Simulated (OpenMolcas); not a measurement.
# CBrCl2F (bromodichlorofluoromethane): a chain of runs

Aim: a single-point energy (HF/ANO-RCC-MB), then the energy (CASSCF(8,8)/ANO-RCC-VDZP), then a single-point energy (CASPT2(8,8)/ANO-RCC-VDZP) of CBrCl2F (bromodichlorofluoromethane). 

The calculation is run with OpenMolcas 26.06.

## (1) Starting point

The species is CBrCl2F (5 atoms), meant as a singlet with charge 0. As SMILES, `FC(Cl)(Cl)Br`. The coordinates come from a PBE0-D4/def2-TZVP relaxation.

Bond lengths: F1–C2 1.332 Å, C2–Cl3 1.756 Å, C2–Cl4 1.756 Å, C2–Br5 1.940 Å. Angles: F1–C2–Cl3 108.7°, F1–C2–Cl4 108.7°, F1–C2–Br5 108.1°, Cl3–C2–Cl4 110.6°, Cl3–C2–Br5 110.4°, Cl4–C2–Br5 110.4°.

## (2) A single-point energy at HF/ANO-RCC-MB (DKH2) (run 1)

The input, step1.input:

```
&GATEWAY
  COORD
  5
  angstrom
  F       -0.145400       0.066000       1.392100
  C       -0.007200      -0.045400       0.072100
  Cl       1.255600      -1.218600      -0.263900
  Cl      -1.537300      -0.570800      -0.611000
  Br       0.484000       1.695200      -0.630600
  BASIS=ANO-RCC-MB
  GROUP=NoSym

&SEWARD

&SCF
  PRORBITALS=1 1
```

Command:

```bash
export MOLCAS_MEM=1860
pymolcas step1.input > step1.log
```

Output:

```text
--- Start Module: gateway ---
[...]
--- Stop Module: gateway /rc=_RC_ALL_IS_WELL_ ---
--- Start Module: seward ---
[...]
      Basis functions           46
--- Stop Module: seward /rc=_RC_ALL_IS_WELL_ ---
[...]
--- Start Module: scf ---
[...]
       Convergence after  10 Iterations
[...]
::    Total SCF energy                              -3663.3420278153
[...]
      Total spin, S                                     0.0000000000
[...]
      Total electronic charge=   84.000000
      Total            charge=   -0.000000
[...]
      Dipole Moment (debye):
      Origin of the operator (angstrom)=    0.1418    0.3999   -0.2949
                   X=  1.7784E-01               Y=  4.0300E-01               Z= -6.7978E-01           Total=  8.1003E-01
      Quadrupole Moment (debye*angstrom):
[...]
--- Stop Module: scf /rc=_RC_ALL_IS_WELL_ ---
[...]
```

Run time: 11 s. Hardware: 1 thread of Intel Xeon Platinum 8259CL at 2.50GHz (Skylake/Cascade Lake), shared host; peak memory 0.39 GiB.

## (3) A single-point energy at CASSCF(8,8)/ANO-RCC-VDZP (DKH2, RICD fitting) (run 2)

The input, step2.input:

```
* CBrCl2F CASSCF

&GATEWAY
 Coord
 5
 angstrom
 F       -0.145400       0.066000       1.392100
 C       -0.007200      -0.045400       0.072100
 Cl       1.255600      -1.218600      -0.263900
 Cl      -1.537300      -0.570800      -0.611000
 Br       0.484000       1.695200      -0.630600
 Basis
 ANO-RCC-MB
 Group
 NoSym

&SEWARD

&RASSCF
 FileOrb
 $CurrDir/step1.ScfOrb
 Spin
 1
 Nactel
 8 0 0
 Inactive
 38
 Ras2
 8
 OrbListing
 Nothing
>>> COPY $Project.RunFile RUNFIL1
>>> COPY $Project.RasOrb INPORB

&GATEWAY
 Coord
 5
 angstrom
 F       -0.145400       0.066000       1.392100
 C       -0.007200      -0.045400       0.072100
 Cl       1.255600      -1.218600      -0.263900
 Cl      -1.537300      -0.570800      -0.611000
 Br       0.484000       1.695200      -0.630600
 Basis
 ANO-RCC-VDZP
 Group
 NoSym
 RICD

&SEWARD
>>> COPY $Project.RunFile RUNFIL2

&EXPBAS

&RASSCF
 FileOrb
 $Project.ExpOrb
 Spin
 1
 Nactel
 8 0 0
 Inactive
 38
 Ras2
 8
 OrbListing
 Nothing
 OrbAppear
 Compact
```

Command:

```bash
export MOLCAS_MEM=1860
pymolcas step2.input > step2.log
```

Output:

```text
--- Start Module: gateway ---
[...]
      Basis functions           46
[...]
      Number of active orbitals                  8
[...]
      Spin quantum number                      0.0
[...]
      Active orbitals                            8
[...]
      Number of CSFs                          1764
[...]
      Number of root(s) required                 1
[...]
      Convergence after 18 iterations
[...]
      printout of CI-coefficients larger than  0.05 for root  1
      energy=   -3663.438327
      conf/sym  11111111     Coeff  Weight
             1  22220000   0.96443 0.93012
            27  22200002  -0.06190 0.00383
            37  22ud0002  -0.05521 0.00305
            60  22020200  -0.05516 0.00304
            72  2ud20ud0  -0.08381 0.00702
            93  20220020  -0.08201 0.00673
[...]
      Natural orbitals and occupation numbers for root  1
      sym 1:   1.950985   1.961681   1.965648   1.977472   0.047364   0.036774   0.034379   0.025697
      ************************************************************************************************************************
      *                                                    Final results                                                     *
[...]
::    RASSCF root number  1 Total energy:  -3663.43832689
[...]
      Basis functions           91
[...]
--- Start Module: expbas ---
[...]
      Convergence after 12 iterations
[...]
      Natural orbitals and occupation numbers for root  1
      sym 1:   1.962862   1.969913   1.970957   1.977017   0.038110   0.029799   0.027527   0.023814
      ************************************************************************************************************************
      *                                                    Final results                                                     *
[...]
::    RASSCF root number  1 Total energy:  -3663.69550738
[...]
```

Run time: 28 s. Hardware: 1 thread of Intel Xeon Platinum 8259CL at 2.50GHz (Skylake/Cascade Lake), shared host; peak memory 0.39 GiB.

## (4) The energy at CASPT2(8,8)/ANO-RCC-VDZP (DKH2, RICD fitting, ipea shift 0.25 Eh, pt2 variant SS) (run 3)

The input, step3.inp:

```
* CBrCl2F CASPT2
>>> EXPORT MOLCAS_PRINT=2
&GATEWAY
Coord
5
angstrom
F       -0.145400       0.066000       1.392100
C       -0.007200      -0.045400       0.072100
Cl       1.255600      -1.218600      -0.263900
Cl      -1.537300      -0.570800      -0.611000
Br       0.484000       1.695200      -0.630600
Basis=ANO-RCC-VDZP
Group=NoSym
RICD
&SEWARD
&RASSCF
FileOrb=$CurrDir/step2.RasOrb
Spin=1
Nactel=8 0 0
Inactive=38
Ras2=8
OrbListing=Nothing
OrbAppear=Compact
&CASPT2
Imaginary=0.2
```

Command:

```bash
export MOLCAS_MEM=1860
pymolcas step3.inp > step3.log
```

Output:

```text
--- Start Module: gateway ---
[...]
      Basis functions           91
[...]
--- Start Module: rasscf ---
[...]
      Number of active orbitals                  8
[...]
      Spin quantum number                      0.0
[...]
      Active orbitals                            8
[...]
      Number of CSFs                          1764
[...]
      Number of root(s) required                 1
[...]
      Convergence after  5 iterations
[...]
      printout of CI-coefficients larger than  0.05 for root  1
      energy=   -3663.695507
      conf/sym  11111111     Coeff  Weight
             1  22220000  -0.97056 0.94198
            27  22200002   0.05545 0.00307
            72  2ud20ud0   0.06931 0.00480
            93  20220020   0.06784 0.00460
           108  02222000   0.10083 0.01017
           109  0222ud00   0.05011 0.00251
      Natural orbitals and occupation numbers for root  1
      sym 1:   1.962857   1.969909   1.970955   1.977017   0.038115   0.029802   0.027530   0.023815
      ************************************************************************************************************************
      *                                                    Final results                                                     *
[...]
::    RASSCF root number  1 Total energy:  -3663.69550738
[...]
      Total electronic charge=   84.000000
      Total            charge=   -0.000000
[...]
      Dipole Moment (debye):
      Origin of the operator (angstrom)=    0.1418    0.3999   -0.2949
                   X=  1.0195E-01               Y=  8.0438E-02               Z= -6.7115E-01           Total=  6.8360E-01
      Quadrupole Moment (debye*angstrom):
[...]
      E2 (Variational):          -0.6300982576
      Total energy:           -3664.3256056379
[...]
      Reference weight:           0.81408
[...]
::    CASPT2 Root  1     Total energy:  -3664.32560564
[...]
```

Run time: 18 s. Hardware: 1 thread of Intel Xeon Platinum 8259CL at 2.50GHz (Skylake/Cascade Lake), shared host; peak memory 0.25 GiB.

## (5) What came out

```
                                                       quantity           value
                             run 1, HF/ANO-RCC-MB: total energy  -3663.34203 Eh
                            run 1, HF/ANO-RCC-MB: dipole moment          0.81 D
                              run 1, HF/ANO-RCC-MB: HOMO energy       -12.77 eV
                              run 1, HF/ANO-RCC-MB: LUMO energy         1.92 eV
                            run 1, HF/ANO-RCC-MB: HOMO–LUMO gap        14.69 eV
                  run 2, CASSCF(8,8)/ANO-RCC-VDZP: total energy  -3663.69551 Eh
run 2, CASSCF(8,8)/ANO-RCC-VDZP: dipole moment (CASSCF density)          0.68 D
                  run 3, CASPT2(8,8)/ANO-RCC-VDZP: total energy  -3664.32561 Eh
run 3, CASPT2(8,8)/ANO-RCC-VDZP: dipole moment (CASSCF density)          0.68 D
```

**Reading.** Mulliken charges (run 2, CASSCF(8,8)/ANO-RCC-VDZP) run from -0.20 on F1 to +0.27 on C2.
